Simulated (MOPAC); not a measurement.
**CH6OSn (SMILES C[O][SnH3]): PM3**

Aim: a structure relaxation of CH6OSn. 

The calculation is run with MOPAC 23.2.5.

1 further run of the same task is left out (set aside as unsound or not needed).

## Step 1: The structure to begin with

CH6OSn has 9 atoms, charge 0, and is taken as a singlet. As SMILES, `C[O][SnH3]`. All atoms were displaced at random from a relaxed shape. The run starts from this shape.

Bond lengths: C1–O2 1.411 Å, O2–Sn3 1.980 Å, C1–H4 1.105 Å, C1–H5 1.098 Å, C1–H6 1.113 Å, Sn3–H7 1.720 Å, Sn3–H8 1.682 Å, Sn3–H9 1.729 Å. Some angles: C1–O2–Sn3 118.3°, O2–C1–H4 106.7°, O2–C1–H5 113.0°, O2–C1–H6 112.5°, O2–Sn3–H7 107.2°, O2–Sn3–H8 103.2°, O2–Sn3–H9 107.1°, H4–C1–H5 108.4°, H4–C1–H6 107.1°, H5–C1–H6 108.9°.

## Step 2: A structure relaxation at PM3

Input file input.mop:

```
PM3 CYCLES=300 EF GNORM=0.01 BONDS DISP PRECISE THREADS=1 AUX(PRECISION=6)
CH6OSn

C     -0.518541     0.923878    -0.989025
O     -0.723044    -0.367201    -0.458003
Sn     0.494047    -0.998774     0.970667
H     -1.294204     1.076452    -1.760612
H      0.466533     1.042303    -1.459643
H     -0.652661     1.723641    -0.226522
H      2.087732    -0.980422     0.324778
H     -0.073814    -2.547099     1.303226
H      0.339470     0.104221     2.292534
```

Started as:

```bash
mopac input.mop
```

input.out:

```text
MOPAC v23.2.5
PM3 CALCULATION RESULTS
[...]
 *  GNORM      - EXIT WHEN GRADIENT NORM DROPS BELOW 0.010
[...]
           Empirical Formula: C H6 O Sn  =     9 atoms
      MOLECULAR POINT GROUP   :   Cs
[...]
 CYCLE:     1 TIME:   0.004 TIME LEFT:  2.00D  GRAD.:    56.938 HEAT: -7.356863
[...]
 CYCLE:    60 TIME:   0.004 TIME LEFT:  2.00D  GRAD.:     0.009 HEAT: -9.239808
[...]
     SCF FIELD WAS ACHIEVED
[...]
                              SUM =         -9.23981 KCAL/MOL = FINAL HEAT OF FORMATION
          TOTAL ENERGY            =       -584.98075 EV
          ELECTRONIC ENERGY       =      -1581.63705 EV
          CORE-CORE REPULSION     =        996.65630 EV
          COSMO AREA              =        113.96 SQUARE ANGSTROMS
          COSMO VOLUME            =        102.72 CUBIC ANGSTROMS
          GRADIENT NORM           =          0.00929          =       0.00310 PER ATOM
          IONIZATION POTENTIAL    =         10.765115 EV
          HOMO LUMO ENERGIES (EV) =        -10.765 -0.591
          NO. OF FILLED LEVELS    =         10
          MOLECULAR WEIGHT        =        152.7478         POINT GROUP:  Cs
[...]
                             CARTESIAN COORDINATES
   1    C       -0.520458513     0.914744961    -0.978515614
   2    O       -0.743096631    -0.353212716    -0.488216298
   3   Sn        0.492265864    -0.983938082     0.961255981
   4    H       -1.288297605     1.058695363    -1.747828924
   5    H        0.472467019     1.012896986    -1.437095531
   6    H       -0.637091573     1.684360708    -0.203974881
   7    H        2.087301645    -1.014237206     0.398545348
   8    H       -0.039736766    -2.542405926     1.342733502
   9    H        0.384255123     0.034586545     2.307604308
           Empirical Formula: C H6 O Sn  =     9 atoms
      MOLECULAR POINT GROUP   :   Cs
[...]
              NET ATOMIC CHARGES AND DIPOLE CONTRIBUTIONS
  ATOM NO.   TYPE          CHARGE      No. of ELECS.   s-Pop       p-Pop
    1          C           0.096652        3.9033     1.11930     2.78405
    2          O          -0.445431        6.4454     1.83264     4.61279
    3         Sn           0.656351        3.3436     1.05779     2.28586
    4          H           0.041440        0.9586     0.95856
    5          H           0.003595        0.9964     0.99640
    6          H           0.003656        0.9963     0.99634
    7          H          -0.126949        1.1269     1.12695
    8          H          -0.102330        1.1023     1.10233
    9          H          -0.126985        1.1270     1.12698
 DIPOLE           X         Y         Z       TOTAL
 POINT-CHG.     1.153     0.183     0.934     1.495
 HYBRID         0.047     0.334    -0.140     0.365
 SUM            1.200     0.517     0.794     1.529
[...]
 * JOB ENDED NORMALLY *
[...]
```

Run time: 0.26 s. Hardware: 1 thread of Intel Xeon Platinum 8259CL at 2.50GHz (Skylake/Cascade Lake), shared host.

Step by step:

| step | energy from the first frame kept (eV) | largest force (eV/Å) |
| --- | --- | --- |
| 0 | 0.0000 | 1.7837 |
| 3 | -0.0622 | 0.7425 |
| 6 | -0.0773 | 0.1797 |
| 9 | -0.0810 | 0.0507 |
| 12 | -0.0814 | 0.0354 |
| 15 | -0.0816 | 0.0133 |
| 18 | -0.0816 | 0.0016 |
| 21 | -0.0816 | 0.0011 |
| 24 | -0.0816 | 0.0011 |
| 27 | -0.0816 | 0.0012 |
| 30 | -0.0816 | 0.0006 |
| 33 | -0.0816 | 0.0055 |
| 36 | -0.0817 | 0.0011 |
| 39 | -0.0817 | 0.0008 |
| 42 | -0.0817 | 0.0009 |
| 45 | -0.0817 | 0.0004 |
| 48 | -0.0817 | 0.0005 |
| 51 | -0.0817 | 0.0003 |
| 54 | -0.0817 | 0.0003 |
| 57 | -0.0817 | 0.0003 |
| 59 | -0.0817 | 0.0002 |

After the run. Bond lengths: C1–O2 1.378 Å, O2–Sn3 2.006 Å, C1–H4 1.096 Å, C1–H5 1.098 Å, C1–H6 1.098 Å, Sn3–H7 1.692 Å, Sn3–H8 1.690 Å, Sn3–H9 1.692 Å. Some angles: C1–O2–Sn3 116.6°, O2–C1–H4 104.9°, O2–C1–H5 112.2°, O2–C1–H6 112.1°, O2–Sn3–H7 110.2°, O2–Sn3–H8 105.0°, O2–Sn3–H9 110.3°, H4–C1–H5 109.2°, H4–C1–H6 109.2°, H5–C1–H6 109.1°.

## Step 3: What came out

Level: PM3.

| quantity | value |
| --- | --- |
| total energy at the end | -21.49765 Eh |
| dipole moment | 1.53 D |
| HOMO energy | -10.77 eV |
| LUMO energy | -0.59 eV |
| HOMO–LUMO gap | 10.17 eV |
| heat of formation | -9.2 kcal/mol |

In words: At the final geometry: Bond lengths: C1–O2 1.378 Å, O2–Sn3 2.006 Å, C1–H4 1.096 Å, C1–H5 1.098 Å, C1–H6 1.098 Å, Sn3–H7 1.692 Å, Sn3–H8 1.690 Å, Sn3–H9 1.692 Å. Some angles: C1–O2–Sn3 116.6°, O2–C1–H4 104.9°, O2–C1–H5 112.2°, O2–C1–H6 112.1°, O2–Sn3–H7 110.2°, O2–Sn3–H8 105.0°, O2–Sn3–H9 110.3°, H4–C1–H5 109.2°, H4–C1–H6 109.2°, H5–C1–H6 109.1°. The optimisation took 59 steps and changed the energy by -0.082 eV.
